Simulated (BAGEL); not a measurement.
# CH5Ge (SMILES [CH2][GeH3]): UHF/STO-3G (density fitting with qzvpp-jkfit)

What is the energy change on altering one bond length of CH5Ge at UHF/STO-3G (density fitting with qzvpp-jkfit)? 

The calculation is run with BAGEL 1.2.2.

3 further runs of the same task are left out: 2 that didn't finish, 1 set aside as unsound or not needed. Runs told in other sessions of the task aren't counted.

### Step 1. The system as given

CH5Ge has 7 atoms, charge 0, and is taken as a doublet. As SMILES, `[CH2][GeH3]`. The shape is that of a PBE0-D4/def2-TZVP optimisation.

Bond lengths: C1–Ge2 1.919 Å, C1–H3 1.084 Å, C1–H4 1.084 Å, Ge2–H5 1.538 Å, Ge2–H6 1.543 Å, Ge2–H7 1.537 Å. Angles: C1–Ge2–H5 110.1°, C1–Ge2–H6 110.8°, C1–Ge2–H7 110.0°, Ge2–C1–H3 122.0°, Ge2–C1–H4 122.0°, H5–Ge2–H6 108.0°, H5–Ge2–H7 109.6°, H6–Ge2–H7 108.2°, H3–C1–H4 116.0°.

### Step 2. A single-point energy at UHF/STO-3G (density fitting with qzvpp-jkfit)

calc.json

```json
{ "bagel" : [

{
  "title" : "molecule",
  "basis" : "sto-3g",
  "df_basis" : "qzvpp-jkfit",
  "angstrom" : true,
  "geometry" : [
    { "atom" : "C", "xyz" : [   -0.235900,   -1.139500,    0.109200 ] },
    { "atom" : "Ge", "xyz" : [    0.174700,    0.724600,   -0.092900 ] },
    { "atom" : "H", "xyz" : [   -1.173800,   -1.561300,   -0.234100 ] },
    { "atom" : "H", "xyz" : [    0.439600,   -1.826300,    0.606600 ] },
    { "atom" : "H", "xyz" : [   -0.432200,    1.260700,   -1.400600 ] },
    { "atom" : "H", "xyz" : [   -0.409600,    1.545200,    1.075500 ] },
    { "atom" : "H", "xyz" : [    1.698500,    0.928700,   -0.109300 ] }
  ]
},
{
  "title" : "uhf",
  "nopen" : 1
},
{
  "title" : "print",
  "file" : "orbitals.molden",
  "orbitals" : true
}

]}
```

The run is started by

```console
$ BAGEL_NUM_THREADS=1 BAGEL calc.json > calc.out
```

The log of the run:

```text
* using 1 threads per process

  ===============================================================
  ===============================================================

  *** Geometry ***

  { "atom" : "C", "xyz" : [     -0.445786,     -2.153343,      0.206358 ] },
  { "atom" : "Ge", "xyz" : [      0.330135,      1.369296,     -0.175556 ] },
  { "atom" : "H", "xyz" : [     -2.218161,     -2.950429,     -0.442385 ] },
  { "atom" : "H", "xyz" : [      0.830724,     -3.451207,      1.146308 ] },
  { "atom" : "H", "xyz" : [     -0.816740,      2.382378,     -2.646750 ] },
  { "atom" : "H", "xyz" : [     -0.774032,      2.920005,      2.032400 ] },
  { "atom" : "H", "xyz" : [      3.209700,      1.754989,     -0.206547 ] },

  Number of auxiliary basis functions:      431

  Since a DF basis is specified, we compute 2- and 3-index integrals:
    o Being stored without compression. Storage requirement is 0.003 GB

  Number of basis functions:       28
  Number of electrons      :       43

    * METHOD: MOLECULE                             0.13

  *** Open-shell HF ***

  === Nuclear Repulsion ===
   109.7208259612

      * DIIS with orbital gradients will be used.

  === UHF iteration (sto-3g) ===
      0      -2092.00176535          0.01096662           0.03
      1      -2092.02114000          0.00315995           0.03
      2      -2092.02353933          0.00096132           0.03
      3      -2092.02417886          0.00007127           0.03
      4      -2092.02428872          0.00002189           0.03
      5      -2092.02432449          0.00000981           0.03
      6      -2092.02434031          0.00000278           0.03
      7      -2092.02434123          0.00000099           0.03
      8      -2092.02434125          0.00000059           0.03
      9      -2092.02434126          0.00000018           0.03
     10      -2092.02434126          0.00000003           0.03
     11      -2092.02434126          0.00000001           0.03
     12      -2092.02434126          0.00000001           0.03
    * SCF iteration converged.

    * S^2 (UHF) is 0.7682

    * Permanent dipole moment:
           (    0.002145,     0.015686,    -0.002197) a.u.

    * METHOD: UHF                                  0.48

    * METHOD: PRINT                                0.00

  ===============================================================
```

It took 0.75 s on 1 thread of Arm Neoverse V1, shared host.

### Step 3. The distorted shape

input.json

```json
{ "bagel" : [

{
  "title" : "molecule",
  "basis" : "sto-3g",
  "df_basis" : "qzvpp-jkfit",
  "angstrom" : true,
  "geometry" : [
    { "atom" : "C", "xyz" : [      -0.144880,      -1.219902,       0.305324 ] },
    { "atom" : "Ge", "xyz" : [       0.265720,       0.644198,       0.103224 ] },
    { "atom" : "H", "xyz" : [      -1.082780,      -1.641702,      -0.037976 ] },
    { "atom" : "H", "xyz" : [       0.530620,      -1.906702,       0.802724 ] },
    { "atom" : "H", "xyz" : [      -0.432200,       1.260700,      -1.400600 ] },
    { "atom" : "H", "xyz" : [      -0.318580,       1.464798,       1.271624 ] },
    { "atom" : "H", "xyz" : [       1.789520,       0.848298,       0.086824 ] }
  ]
},

{
  "title" : "uhf",
  "charge" : 0,
  "nopen" : 1
},

{
  "title" : "print",
  "file" : "orbitals.molden",
  "orbitals" : true
}

]}
```

The run is started by

```console
$ BAGEL_NUM_THREADS=1 BAGEL input.json > input.out
```

The log of the run:

```text
* using 1 threads per process

  ===============================================================
  ===============================================================

  *** Geometry ***

  { "atom" : "C", "xyz" : [     -0.273784,     -2.305281,      0.576979 ] },
  { "atom" : "Ge", "xyz" : [      0.502138,      1.217358,      0.195065 ] },
  { "atom" : "H", "xyz" : [     -2.046158,     -3.102367,     -0.071764 ] },
  { "atom" : "H", "xyz" : [      1.002726,     -3.603145,      1.516929 ] },
  { "atom" : "H", "xyz" : [     -0.816740,      2.382378,     -2.646750 ] },
  { "atom" : "H", "xyz" : [     -0.602029,      2.768067,      2.403021 ] },
  { "atom" : "H", "xyz" : [      3.381703,      1.603051,      0.164074 ] },

  Number of auxiliary basis functions:      431

  Since a DF basis is specified, we compute 2- and 3-index integrals:
    o Being stored without compression. Storage requirement is 0.003 GB

  Number of basis functions:       28
  Number of electrons      :       43

    * METHOD: MOLECULE                             0.13

  *** Open-shell HF ***

  === Nuclear Repulsion ===
   108.1744444120

      * DIIS with orbital gradients will be used.

  === UHF iteration (sto-3g) ===
      0      -2091.96966871          0.01161492           0.03
      1      -2091.99095873          0.00328771           0.03
      2      -2091.99349791          0.00100128           0.03
      3      -2091.99416176          0.00008163           0.03
      4      -2091.99428465          0.00002005           0.03
      5      -2091.99431636          0.00000978           0.03
      6      -2091.99432743          0.00000413           0.03
      7      -2091.99432894          0.00000203           0.03
      8      -2091.99432908          0.00000140           0.03
      9      -2091.99432919          0.00000052           0.03
     10      -2091.99432919          0.00000017           0.03
     11      -2091.99432920          0.00000009           0.03
     12      -2091.99432920          0.00000003           0.03
     13      -2091.99432920          0.00000001           0.03
     14      -2091.99432920          0.00000001           0.03
    * SCF iteration converged.

    * S^2 (UHF) is 0.7684

    * Permanent dipole moment:
           (   -0.016067,     0.037085,    -0.045816) a.u.

    * METHOD: UHF                                  0.52

    * METHOD: PRINT                                0.00

  ===============================================================
```

Wall time 0.78 s (1 thread of Arm Neoverse V1, shared host).

### Step 4. Summary of results

At UHF/STO-3G (density fitting with qzvpp-jkfit):

| quantity | value |
| --- | --- |
| first shape: total energy | -2092.02434 Eh |
| first shape: dipole moment | 0.04 D |
| first shape: ⟨S²⟩ | 0.768 |
| distorted shape: total energy | -2091.99433 Eh |
| distorted shape: dipole moment | 0.16 D |
| distorted shape: ⟨S²⟩ | 0.768 |
| energy change with the Ge2–H5 bond stretched from 1.538 to 1.769 Å | 0.817 eV |

In words: With the Ge2–H5 bond stretched from 1.538 to 1.769 Å the energy rises by 0.82 eV (78.8 kJ/mol). The first shape isn't relaxed at this level, so the change isn't measured from a minimum. The minimal basis adds a large error of its own.
